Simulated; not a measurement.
# CH3BF2O: a reaction over two bond lengths, part 2 of 2

Aim: map the energy of CH3BF2O over two coordinates, and find its wells, ridges and stiffness.

RKS r2SCAN0-D4/def2-SVP. The steps go on from the part before.

**5. The run at (1.048 Å, 1.616 Å)**

The input, input.yaml:

```yaml
crystal:
  periodic: [false, false, false]
  atoms:
    - { symbol: B, position_ang: [-0.715381, -0.841861, 0.429077] }
    - { symbol: F, position_ang: [-0.297842, -0.027026, 1.486527] }
    - { symbol: O, position_ang: [-0.23585, -0.493472, -0.73645] }
    - { symbol: C, position_ang: [0.627457, 0.677896, -0.615624] }
    - { symbol: H, position_ang: [0.311118, 0.650848, 0.96888] }
    - { symbol: F, position_ang: [-1.516515, -1.836438, 0.686106] }
    - { symbol: H, position_ang: [1.620652, 0.400273, -0.977922] }
    - { symbol: H, position_ang: [0.20646, 1.469686, -1.240593] }
basis:
  gaussian: { orbitals: def2-SVP }
hamiltonian:
  xc: { name: r2SCAN0 }
  dispersion: d4
output:
  forces: true
relax:
  f_tol: 0.02
  max_steps: 50
  escape_saddle: false
  constraints: [{ distance: [1, 4] }, { distance: [3, 4] }]
scf:
  lower_state_search: "off"
```

Started as:

```sh
> dft run input.yaml --threads 1 --pin off --max-ram 2560MiB --backend cpu --events-out ev --progress --plain --runs-dir out
```

The log of the run:

```text
Warning: RAYON_NUM_THREADS=1 ignored (pool sized by the plan → 1); use --threads N
The last accepted step is kept in <dir> (removed where the run ends without a failure and the disk answers)
Engine: dft, x86_64-unknown-linux-gnu
Functional definition: r2SCAN0
  parameter a = 0.25
  parameter k0 = 0.174
  parameter k1 = 0.065
  parameter a1 = 4.9479
  exchange = (1 - a)*r2scan_x(k0 = k0, k1 = k1, a1 = a1) + a*exact_x
  correlation = r2scan_c
these checks for a lower state are left out or cut short: stability, starts, cluster_reference, orbital_swaps, neighbouring_geometries, increment
919 factors; integrals over basis functions are off by at most 3.3e-4 eV
mean field evaluation 1: about -9226.3260 eV, gradient 4.7e1 eV
mean field evaluation 2: about -9222.7662 eV, gradient 6.4e1 eV
mean field evaluation 4: about -9230.7467 eV, gradient 2.3e0 eV
mean field evaluation 8: about -9230.8205 eV, gradient 2.7e-1 eV
mean field evaluation 16: about -9230.8206 eV, gradient 1.4e-5 eV
mean field -9230.82059996 eV, -339.2264001734 hartree, gradient 3.2e-6 eV, S^2 0.000000; 0 other end points of the search recorded, 0 dependent functions left out
the calculation of the forces begins
reference -9230.82060666 eV, -339.2264004198 hartree; 20, 20 occupied and 65, 65 virtual orbitals, 919 factors
relax step   1: F+E_penalty+E_count = -9230.85325552 eV  Δ(F+E_penalty+E_count) = +0.000e0 eV  max|allowed force component| = 1.463e0 eV/Å  Δτ_max = 0.0000 Å  (15 SCF iters, accepted)
  distance F 1 - H 4 held at 1.048000 Å   reaction = -5.2365e0 eV/Å
  distance C 3 - H 4 held at 1.616000 Å   reaction = +2.4407e0 eV/Å
these checks for a lower state are left out or cut short: stability, starts, cluster_reference, orbital_swaps, neighbouring_geometries, increment
919 factors; integrals over basis functions are off by at most 3.3e-4 eV
mean field -9230.85335615 eV, -339.2276039413 hartree, gradient 1.6e-6 eV, S^2 0.000000; 0 other end points of the search recorded, 0 dependent functions left out
the calculation of the forces begins
reference -9230.85336284 eV, -339.2276041872 hartree; 20, 20 occupied and 65, 65 virtual orbitals, 919 factors
relax step   2: F+E_penalty+E_count = -9230.88602153 eV  Δ(F+E_penalty+E_count) = -3.277e-2 eV  max|allowed force component| = 1.092e0 eV/Å  Δτ_max = 0.0199 Å  (21 SCF iters, accepted)
  distance F 1 - H 4 held at 1.048000 Å   reaction = -4.9849e0 eV/Å
  distance C 3 - H 4 held at 1.616000 Å   reaction = +2.3587e0 eV/Å
these checks for a lower state are left out or cut short: stability, starts, cluster_reference, orbital_swaps, neighbouring_geometries, increment
919 factors; integrals over basis functions are off by at most 3.4e-4 eV
mean field evaluation 32: about -9230.8805 eV, gradient 1.6e-6 eV
mean field -9230.88054414 eV, -339.2286030815 hartree, gradient 1.6e-6 eV, S^2 0.000000; 0 other end points of the search recorded, 0 dependent functions left out
the calculation of the forces begins
reference -9230.88055080 eV, -339.2286033263 hartree; 20, 20 occupied and 65, 65 virtual orbitals, 919 factors
relax step   3: F+E_penalty+E_count = -9230.91319338 eV  Δ(F+E_penalty+E_count) = -2.717e-2 eV  max|allowed force component| = 1.874e-1 eV/Å  Δτ_max = 0.0303 Å  (21 SCF iters, accepted)
  distance F 1 - H 4 held at 1.048000 Å   reaction = -4.5263e0 eV/Å
  distance C 3 - H 4 held at 1.616000 Å   reaction = +2.2364e0 eV/Å
these checks for a lower state are left out or cut short: stability, starts, cluster_reference, orbital_swaps, neighbouring_geometries, increment
919 factors; integrals over basis functions are off by at most 3.4e-4 eV
mean field -9230.87959039 eV, -339.2285680319 hartree, gradient 1.7e-6 eV, S^2 0.000000; 0 other end points of the search recorded, 0 dependent functions left out
the calculation of the forces begins
reference -9230.87959705 eV, -339.2285682765 hartree; 20, 20 occupied and 65, 65 virtual orbitals, 919 factors
relax step   4: F+E_penalty+E_count = -9230.91225524 eV  Δ(F+E_penalty+E_count) = +9.381e-4 eV  max|allowed force component| = 2.112e-1 eV/Å  Δτ_max = 0.0222 Å  (20 SCF iters, rejected (line search))
  distance F 1 - H 4 held at 1.048000 Å   reaction = -4.4576e0 eV/Å
  distance C 3 - H 4 held at 1.616000 Å   reaction = +2.2547e0 eV/Å
these checks for a lower state are left out or cut short: stability, starts, cluster_reference, orbital_swaps, neighbouring_geometries, increment
919 factors; integrals over basis functions are off by at most 3.4e-4 eV
mean field -9230.88265028 eV, -339.2286804809 hartree, gradient 1.8e-6 eV, S^2 0.000000; 0 other end points of the search recorded, 0 dependent functions left out
the calculation of the forces begins
reference -9230.88265694 eV, -339.2286807255 hartree; 20, 20 occupied and 65, 65 virtual orbitals, 919 factors
relax step   5: F+E_penalty+E_count = -9230.91532434 eV  Δ(F+E_penalty+E_count) = -2.131e-3 eV  max|allowed force component| = 4.471e-2 eV/Å  Δτ_max = 0.0109 Å  (22 SCF iters, accepted)
  distance F 1 - H 4 held at 1.048000 Å   reaction = -4.4761e0 eV/Å
  distance C 3 - H 4 held at 1.616000 Å   reaction = +2.2994e0 eV/Å
these checks for a lower state are left out or cut short: stability, starts, cluster_reference, orbital_swaps, neighbouring_geometries, increment
919 factors; integrals over basis functions are off by at most 3.4e-4 eV
mean field -9230.88271892 eV, -339.2286830031 hartree, gradient 8.9e-7 eV, S^2 0.000000; 0 other end points of the search recorded, 0 dependent functions left out
the calculation of the forces begins
reference -9230.88272557 eV, -339.2286832477 hartree; 20, 20 occupied and 65, 65 virtual orbitals, 919 factors
relax step   6: F+E_penalty+E_count = -9230.91539301 eV  Δ(F+E_penalty+E_count) = -6.867e-5 eV  max|allowed force component| = 6.909e-3 eV/Å  Δτ_max = 0.0013 Å  (14 SCF iters, accepted)
  distance F 1 - H 4 held at 1.048000 Å   reaction = -4.4820e0 eV/Å
  distance C 3 - H 4 held at 1.616000 Å   reaction = +2.2837e0 eV/Å
Total energy: -9230.91539967 eV, -339.2298839986 hartree
Atom 0 at    -0.717105    -0.851743     0.392806 Å, force     0.003473     0.002645    -0.006909 eV/Å
Atom 1 at    -0.309233    -0.036786     1.509998 Å, force    -2.580814    -2.843464     2.313163 eV/Å
Atom 2 at    -0.237888    -0.501168    -0.756600 Å, force     0.001966     0.003601     0.003994 eV/Å
Atom 3 at     0.643370     0.701421    -0.606699 Å, force    -0.497243    -0.108135     2.228099 eV/Å
Atom 4 at     0.294128     0.628059     0.969405 Å, force     3.073807     2.947025    -4.537459 eV/Å
Atom 5 at    -1.512848    -1.821380     0.729741 Å, force    -0.001094    -0.000971     0.001338 eV/Å
Atom 6 at     1.626029     0.406844    -0.987731 Å, force     0.001616    -0.001569    -0.000746 eV/Å
Atom 7 at     0.213647     1.474660    -1.250918 Å, force    -0.001711     0.000867    -0.001479 eV/Å
Dipole moment:    -0.035435     0.015678     0.253599 e Å
Checks for a lower state left out: stability, starts, cluster_reference, orbital_swaps, neighbouring_geometries, increment
```

Wall time 11 s (1 thread of Intel Xeon 6975P-C (Granite Rapids), shared host); peak memory 0.17 GiB.

Along the way:

```
step  energy from step 1 (eV)  largest force component (eV/Å)
   1                   0.0000                          1.4626
   2                  -0.0328                          1.0918
   3                  -0.0599                          0.1874
   4                  -0.0590                          0.2112
   5                  -0.0621                          0.0447
   6                  -0.0621                          0.0069
```

Close pairs (by a distance rule), those that changed most:

```
 bond  before (Å)  after (Å)  change (Å)
B1–F2       1.399      1.442      +0.043
O3–C4       1.460      1.498      +0.038
B1–O3       1.308      1.294      -0.014
B1–F6       1.303      1.299      -0.004
C4–H8       1.093      1.094      +0.001
C4–H7       1.093      1.094      +0.001
F2–H5       1.048      1.048      +0.000
```

Energy on the map's scale: 8 kJ/mol.

**6. Energy over the grid**

100 points were computed. Energies in kJ/mol, from a guessed transition structure relaxed with its forming and breaking bonds held:

```
distance C4–H5 (bond that breaks) (Å) ↓, distance F2–H5 (bond that forms) (Å) →  0.819  0.915  1.048  1.199  1.363  1.538  1.723  1.915  2.114  2.319
                                                                          2.763    299    248    255    273    265    240    213    191    174    159
                                                                          2.517    277    219    213    220    210    186    161    139    123    113
                                                                          2.278    251    184    164    161    147    123     98     77     62     53
                                                                          2.047    225    147    112     95     75     49     24      4    −10    −18
                                                                          1.826    205    113     58     26     −4    −34    −60    −79    −92    −99
                                                                          1.616    199     88      8    −44    −87   −123   −151   −171   −183   −189
                                                                          1.419    223     84    −27   −106   −165   −209   −241   −261   −273   −278
                                                                          1.238    298    122    −31   −142   −220   −275   −312   −333   −345   −350
                                                                          1.078    451    226     22   −125   −226   −293   −334   −358   −371   −375
                                                                          0.963    655    382    129    −51   −171   −248   −294   −320   −333   −338
```

The dipole moment (D) at each point:

```
distance C4–H5 (bond that breaks) (Å) ↓, distance F2–H5 (bond that forms) (Å) →  0.819  0.915  1.048  1.199  1.363  1.538  1.723  1.915  2.114  2.319
                                                                          2.763   3.30   3.57   3.42   1.83   0.40   1.16   1.86   2.27   2.50   2.89
                                                                          2.517   3.23   3.25   2.79   1.56   0.47   1.01   1.61   1.97   2.17   2.29
                                                                          2.278   2.91   2.79   2.28   1.32   0.57   0.95   1.43   1.73   1.90   1.99
                                                                          2.047   2.54   2.36   1.86   1.13   0.70   0.99   1.36   1.60   1.73   1.81
                                                                          1.826   2.21   1.98   1.51   0.98   0.85   1.13   1.42   1.61   1.72   1.79
                                                                          1.616   1.91   1.65   1.23   0.92   1.02   1.31   1.56   1.73   1.84   1.93
                                                                          1.419   1.67   1.38   1.03   0.94   1.18   1.48   1.71   1.88   2.01   2.11
                                                                          1.238   1.48   1.19   0.95   1.03   1.32   1.61   1.83   2.00   2.14   2.26
                                                                          1.078   1.36   1.08   0.95   1.13   1.43   1.69   1.91   2.07   2.22   2.36
                                                                          0.963   1.29   1.04   0.98   1.20   1.48   1.73   1.93   2.10   2.25   2.40
```

**7. Summary of results**

What follows sums up all 2 parts.

```
               quantity                                                                               value
           lowest point                                                     (2.319 Å, 1.078 Å), −375 kJ/mol
 highest computed point                                    (0.819 Å, 0.963 Å), 1030 kJ/mol above the lowest
      dipole moment (D)  0.40 at (1.363 Å, 2.763 Å) to 3.57 at (0.915 Å, 2.763 Å); 2.36 at the lowest point
time for the whole task                                                     19 min on 1 thread, shared host
```

The lowest computed point is at (2.319 Å, 1.078 Å), −375 kJ/mol from a guessed transition structure relaxed with its forming and breaking bonds held. It lies at the edge of the scanned range, so the true minimum may lie outside. The highest computed point, (0.819 Å, 0.963 Å), lies 1030 kJ/mol above the lowest. The reference is spin-restricted, so regions with a bond pulled apart lie too high.
